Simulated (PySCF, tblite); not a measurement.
# C6H11Br, a cluster of ions as drawn: infrared bands, interaction energy and NMR shifts, part 4 of 4

tblite 0.8.0 and PySCF 2.14.0. Atoms count from 0, parts from 1. Earlier steps stand in the parts before.

## 10. Interaction energy: minimum 3 of the search, PBE0-D3(BJ)/def2-SVPD

Job settings and geometry (Å):

```
{"job": {"kind": "inter", "xc": "PBE0", "basis": "def2-SVPD", "disp": "d3bj"}, "charge": 0, "multiplicity": 1, "parts": [{"atoms": "0-16", "charge": 1, "multiplicity": 1}, {"atoms": "17-17", "charge": -1, "multiplicity": 1}]}
C      2.100328     0.037783    -0.568432
C      0.795979     0.027756    -0.317689
C      0.001965    -1.175099     0.108670
C     -1.320636    -0.598970     0.618382
C     -1.519125     0.648030    -0.242333
C     -0.108100     1.228365    -0.349309
H      2.690356    -0.864302    -0.535849
H      2.417361     0.451928     1.362339
H      2.604616     0.927908    -0.908465
H     -0.169962    -1.815876    -0.760222
H      0.523605    -1.770088     0.858678
H     -1.220249    -0.312051     1.666740
H     -2.145984    -1.303572     0.532266
H     -2.228548     1.349647     0.193638
H     -1.880170     0.362811    -1.232318
H      0.104160     1.857220     0.520324
H      0.039642     1.834573    -1.242517
Br     2.655359     0.765588     2.739657
```

Method: PBE0-D3(BJ)/def2-SVPD interaction energy, counterpoise and uncorrected, gas phase.

Output:

```text
part 1, own basis, geometry of the cluster
coarse grid: 13336 points
cycle   1  E = -234.3057244064  dE =  9.139e-01  |g| = 3.742e-01  |ddm| = 7.091e+00
cycle   2  E = -234.2271716526  dE =  7.855e-02  |g| = 5.846e-01  |ddm| = 3.074e+00
cycle   3  E = -234.3659502955  dE = -1.388e-01  |g| = 1.292e-01  |ddm| = 1.737e+00
cycle   4  E = -234.3708076116  dE = -4.857e-03  |g| = 6.447e-02  |ddm| = 3.793e-01
cycle   5  E = -234.3720152105  dE = -1.208e-03  |g| = 7.113e-03  |ddm| = 1.500e-01
cycle   6  E = -234.3720287050  dE = -1.349e-05  |g| = 2.364e-03  |ddm| = 3.207e-02
cycle   7  E = -234.3720304909  dE = -1.786e-06  |g| = 6.786e-04  |ddm| = 6.739e-03
final grid: 126344 points
cycle   8  E = -234.4079305321  dE = -3.952e-05  |g| = 7.727e-03  |ddm| = 2.263e-01
cycle   9  E = -234.4079068703  dE =  2.366e-05  |g| = 1.121e-02  |ddm| = 3.135e-02
cycle  10  E = -234.4079455191  dE = -3.865e-05  |g| = 2.340e-03  |ddm| = 2.263e-02
cycle  11  E = -234.4079475671  dE = -2.048e-06  |g| = 2.514e-04  |ddm| = 6.198e-03
cycle  12  E = -234.4079475818  dE = -1.478e-08  |g| = 9.166e-05  |ddm| = 1.252e-03
cycle  13  E = -234.4079475841  dE = -2.308e-09  |g| = 2.727e-05  |ddm| = 3.229e-04
cycle  14  E = -234.4079475844  dE = -2.480e-10  |g| = 6.562e-06  |ddm| = 7.534e-05
converged SCF energy = -234.4079475844

part 2, own basis, geometry of the cluster: E = -2573.6331256726 (as before)

part 1, own basis, relaxed alone: E = -234.5289820411 (as before)

part 2, own basis, relaxed alone: E = -2573.6331256726 (as before)

cluster
final grid: 139416 points
cycle   1  E = -2808.2969427673  dE = -2.267e-01  |g| = 3.931e-01  |ddm| = 2.656e+00
cycle   2  E = -2808.2943671355  dE =  2.576e-03  |g| = 4.380e-01  |ddm| = 2.038e+00
cycle   3  E = -2808.3528267084  dE = -5.846e-02  |g| = 5.209e-02  |ddm| = 1.007e+00
cycle   4  E = -2808.3533282901  dE = -5.016e-04  |g| = 2.473e-02  |ddm| = 1.795e-01
cycle   5  E = -2808.3534617517  dE = -1.335e-04  |g| = 1.259e-02  |ddm| = 7.582e-02
cycle   6  E = -2808.3534997179  dE = -3.797e-05  |g| = 2.297e-03  |ddm| = 3.299e-02
cycle   7  E = -2808.3535011171  dE = -1.399e-06  |g| = 4.060e-04  |ddm| = 7.024e-03
cycle   8  E = -2808.3535011605  dE = -4.348e-08  |g| = 1.524e-04  |ddm| = 1.545e-03
cycle   9  E = -2808.3535011664  dE = -5.871e-09  |g| = 3.109e-05  |ddm| = 5.078e-04
cycle  10  E = -2808.3535011666  dE = -2.319e-10  |g| = 8.972e-06  |ddm| = 7.856e-05
converged SCF energy = -2808.3535011666

part 1 in the basis of the cluster
final grid: 139416 points
cycle   1  E = -234.4082622434  dE = -3.350e-04  |g| = 1.031e-03  |ddm| = 1.156e+00
cycle   2  E = -234.4082627477  dE = -5.043e-07  |g| = 4.004e-04  |ddm| = 4.437e-02
cycle   3  E = -234.4082626422  dE =  1.056e-07  |g| = 6.693e-04  |ddm| = 2.494e-03
cycle   4  E = -234.4082628133  dE = -1.711e-07  |g| = 4.235e-05  |ddm| = 1.631e-03
cycle   5  E = -234.4082628138  dE = -5.012e-10  |g| = 1.009e-05  |ddm| = 1.366e-04
converged SCF energy = -234.4082628138

part 2 in the basis of the cluster
final grid: 139416 points
cycle   1  E = -2573.6335465753  dE = -8.593e-04  |g| = 3.336e-03  |ddm| = 7.418e-01
cycle   2  E = -2573.6335479047  dE = -1.329e-06  |g| = 2.872e-03  |ddm| = 2.677e-02
cycle   3  E = -2573.6335505313  dE = -2.627e-06  |g| = 8.473e-04  |ddm| = 6.490e-03
cycle   4  E = -2573.6335505874  dE = -5.618e-08  |g| = 8.351e-05  |ddm| = 1.283e-03
cycle   5  E = -2573.6335505904  dE = -2.935e-09  |g| = 8.774e-06  |ddm| = 4.739e-04
cycle   6  E = -2573.6335505904  dE = -3.274e-11  |g| = 2.630e-06  |ddm| = 4.344e-05
converged SCF energy = -2573.6335505904

Interaction energy (kcal/mol)
  counterpoise     -197.090
  uncorrected      -197.842
  dispersion part    -1.502
  deformation        75.457
  binding          -121.632

Decomposition of the uncorrected value (kcal/mol)
  electrostatic    -138.834
  Pauli             120.229
  orbital          -177.735
  dispersion         -1.502

Charge of each part in the cluster: 0.436 -0.436
```

Run time: 67 s. Hardware: 1 thread of Arm Neoverse V1, shared host; peak memory 0.71 GiB.

In short: -197.1 kcal/mol with counterpoise, basis-set superposition error 0.75.

At this geometry H7 has moved to Br17 of another part (1.43 Å), so this energy is mostly that of cutting a chemical bond between strained fragments, not an intermolecular interaction.

## 11. Shielding tensors: minimum 3 of the search, PBE0/pcSseg-1

The job, as its differences from that of step 10:

```diff
@@ -1,2 +1,2 @@
-{"job": {"kind": "inter", "xc": "PBE0", "basis": "def2-SVPD", "disp": "d3bj"}, "charge": 0, "multiplicity": 1, "parts": [{"atoms": "0-16", "charge": 1, "multiplicity": 1}, {"atoms": "17-17", "charge": -1, "multiplicity": 1}]}
+{"job": {"kind": "nmr", "xc": "PBE0", "basis": "pcSseg-1", "pop": false}, "charge": 0, "multiplicity": 1, "parts": [{"atoms": "0-16", "charge": 1, "multiplicity": 1}, {"atoms": "17-17", "charge": -1, "multiplicity": 1}]}
 C      2.100328     0.037783    -0.568432
```

With the program's defaults for keys left out, this is: GIAO PBE0/pcSseg-1 NMR shielding, non-relativistic, gas phase.

Output:

```text
coarse grid: 65608 points
cycle   1  E = -2808.4598926706  dE = -5.047e-01  |g| = 7.621e-01  |ddm| = 3.731e+00
cycle   2  E = -2808.4671564633  dE = -7.264e-03  |g| = 4.764e-01  |ddm| = 7.021e-01
cycle   3  E = -2808.5040148908  dE = -3.686e-02  |g| = 1.379e-01  |ddm| = 4.781e-01
cycle   4  E = -2808.5085167291  dE = -4.502e-03  |g| = 3.330e-02  |ddm| = 1.588e-01
cycle   5  E = -2808.5087255323  dE = -2.088e-04  |g| = 1.423e-02  |ddm| = 3.985e-02
cycle   6  E = -2808.5087748627  dE = -4.933e-05  |g| = 1.846e-03  |ddm| = 1.228e-02
cycle   7  E = -2808.5087757512  dE = -8.885e-07  |g| = 5.160e-04  |ddm| = 2.183e-03
final grid: 139416 points
cycle   8  E = -2808.5087824352  dE = -1.093e-07  |g| = 5.830e-04  |ddm| = 2.904e-03
cycle   9  E = -2808.5087823537  dE =  8.143e-08  |g| = 8.159e-04  |ddm| = 1.285e-03
cycle  10  E = -2808.5087825218  dE = -1.681e-07  |g| = 1.308e-04  |ddm| = 7.730e-04
cycle  11  E = -2808.5087825261  dE = -4.339e-09  |g| = 1.261e-05  |ddm| = 1.200e-04
cycle  12  E = -2808.5087825262  dE = -3.274e-11  |g| = 5.369e-06  |ddm| = 1.890e-05
converged SCF energy = -2808.5087825262

GIAO shielding tensors (ppm)
atom      isotropic    diamagn.    paramagn.     s11        s22        s33       span
  0 C       72.927     251.418    -178.491    -36.514     90.922    164.374    200.888
  1 C        9.535     262.221    -252.686   -105.510      1.990    132.124    237.635
  2 C      148.940     246.692     -97.752    127.705    151.164    167.950     40.245
  3 C      156.908     247.886     -90.978    133.021    165.630    172.072     39.051
  4 C      156.413     247.999     -91.586    132.302    165.205    171.732     39.430
  5 C      149.090     246.696     -97.606    127.485    151.659    168.127     40.642
  6 H       26.188      30.343      -4.155     22.053     26.501     30.010      7.957
  7 H       26.097      26.488      -0.391     11.092     13.886     53.312     42.220
  8 H       26.244      30.264      -4.020     21.945     26.550     30.237      8.292
  9 H       29.226      30.208      -0.982     24.414     27.726     35.539     11.125
 10 H       29.115      30.646      -1.530     25.729     27.948     33.670      7.941
 11 H       30.052      30.601      -0.549     26.167     28.346     35.643      9.477
 12 H       29.867      29.605       0.262     25.097     27.192     37.311     12.215
 13 H       29.792      29.515       0.277     25.404     27.021     36.951     11.547
 14 H       30.079      30.440      -0.360     25.318     27.873     37.046     11.728
 15 H       29.289      30.289      -1.001     24.679     28.830     34.358      9.679
 16 H       29.104      30.279      -1.175     24.412     28.064     34.838     10.426
 17 Br    2622.042    3124.060    -502.019   2263.431   2469.082   3133.612    870.181
```

It took 36 s on 1 thread of Arm Neoverse V1, shared host; peak memory 1 GiB.

In short: δ C1 177.4, C0 114.0, C2 38.0, C5 37.8, H7 5.62, H6 5.53 ppm.

## 12. Comparing the runs

Energies in kcal/mol, with wall time:

| run | counterpoise | BSSE | electrostatic | Pauli | orbital | dispersion | time |
| --- | --- | --- | --- | --- | --- | --- | --- |
| PBE0-D3(BJ)/def2-SVPD | -197.8 | 0.86 | -144.9 | 130.8 | -182.8 | -1.74 | 79 s |
| LC-wPBE-D3(BJ)/6-31G* | -206.5 | 2.16 | -158.7 | 127.0 | -175.0 | -2.08 | 52 s |
| PBE0-D4/cc-pVDZ | -206.4 | 4.79 | -156.5 | 125.9 | -178.2 | -2.38 | 47 s |
| minimum 2 of the search, PBE0-D3(BJ)/def2-SVPD | -202.9 | 0.84 | -145.3 | 126.8 | -183.6 | -1.67 | 69 s |
| minimum 3 of the search, PBE0-D3(BJ)/def2-SVPD | -197.1 | 0.75 | -138.8 | 120.2 | -177.7 | -1.50 | 67 s |

## 13. What came out

The summary covers parts 1 to 4.

| quantity | value |
| --- | --- |
| binding energy (GFN2-xTB) | -122.3 kcal/mol (rough: tight binding is poor for bare ions) |
| strongest single infrared mode (GFN2-xTB) | 371 cm⁻¹ |
| interaction energy, counterpoise (PBE0-D3(BJ)/def2-SVPD) | -197.8 kcal/mol |
| superposition error | 0.86 kcal/mol |
| binding energy (with deformation) | -125.9 kcal/mol |
| ΔG of binding, 298 K, 1 atm (xTB thermal terms) | -120.5 kcal/mol |
| 13C shifts against TMS (PBE0/pcSseg-1) | 160.5, 136.8, 40.9, 36.8, 25.9, 20.1 ppm |
| 1H shifts against TMS (PBE0/pcSseg-1) | 5.74, 4.71, 2.67, 2.51, 2.51, 2.31, 2.21, 2.02, 2.00, 1.89, 1.84 ppm |
| 79Br shifts against HBr (PBE0/pcSseg-1) | -32 ppm |
| range of the interaction energy over the runs of this table | -206.5 to -197.1 kcal/mol |

**Reading.** Bonds broke on relaxing, so the results belong to the rearranged structure. New bonds formed on relaxing, so the results belong to the rearranged structure. At its xTB geometry the search ends with the contact H9···Br17 (bond, 1.43 Å); 4 starts can't prove it the lowest minimum. No mode is imaginary at GFN2-xTB; the softest lies at 27 cm⁻¹. At this geometry H9 has moved to Br17 of another part (1.43 Å), so this energy is mostly that of cutting a chemical bond between strained fragments, not an intermolecular interaction. The parts are strongly deformed in the cluster, so the interaction energy holds bonds cut by the partition and is not to be read as the attraction of intact molecules. With harmonic xTB thermal terms the free energy of binding in the gas phase is about -120.5 kcal/mol; soft modes make that rough. The geometry is that of tight binding, not a minimum at this level, so the binding values are rough. H9 stands next to heavy halogen, whose spin-orbit shielding this run leaves out, so the computed shift lies too far downfield. The interaction energy runs from -206.5 (LC-wPBE-D3(BJ)/6-31G*) to -197.1 kcal/mol (minimum 3 of the search, PBE0-D3(BJ)/def2-SVPD). Spin-orbit coupling is left out, which matters for shieldings and couplings at and beside the heavy atoms.
